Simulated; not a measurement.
# GaSiHF (doublet): relaxing a cheap start

Computed with an electronic-structure code, Gaussian basis. Level: UKS PBE0/def2-TZVP.

## 1. Where the work starts

4 atoms, charge 0, spin multiplicity 2.

Atoms are counted from 1 here; the program's logs count them from 0.

Bond lengths: F1–Ga3 1.815 Å, Si2–Ga3 2.486 Å, Si2–H4 1.529 Å. Angles: Ga3–Si2–H4 87.8°, F1–Ga3–Si2 140.0°.

The start was built by rule and, where that kept it together, relaxed with GFN2-xTB. Sticks and bond lists go by distance. No spin-orbit coupling is included. 

## 2. The run

Input file in.yaml:

```yaml
crystal:
  periodic: [false, false, false]
  atoms:
    - {symbol: F, position_ang: [-1.138763, -1.689160, -0.007918]}
    - {symbol: Si, position_ang: [0.351906, 2.074413, 0.027278]}
    - {symbol: Ga, position_ang: [0.141518, -0.402613, -0.008813]}
    - {symbol: H, position_ang: [1.869334, 1.886782, -0.001175]}
basis:
  gaussian: {orbitals: def2-TZVP}
magnetization: {spin_polarized: true, initial_magnetization: 1}
hamiltonian: {xc: pbe0}
relax: {f_tol: 0.004, max_steps: 80}
```

Started as:

```
dft run in.yaml --threads 1 --pin off --events-out ev --progress --plain --max-ram 2176MiB
```

What time and memory should one allow on 1 thread of Arm Neoverse V1, shared host?

About 79 s, with a peak of 0.3 GiB.
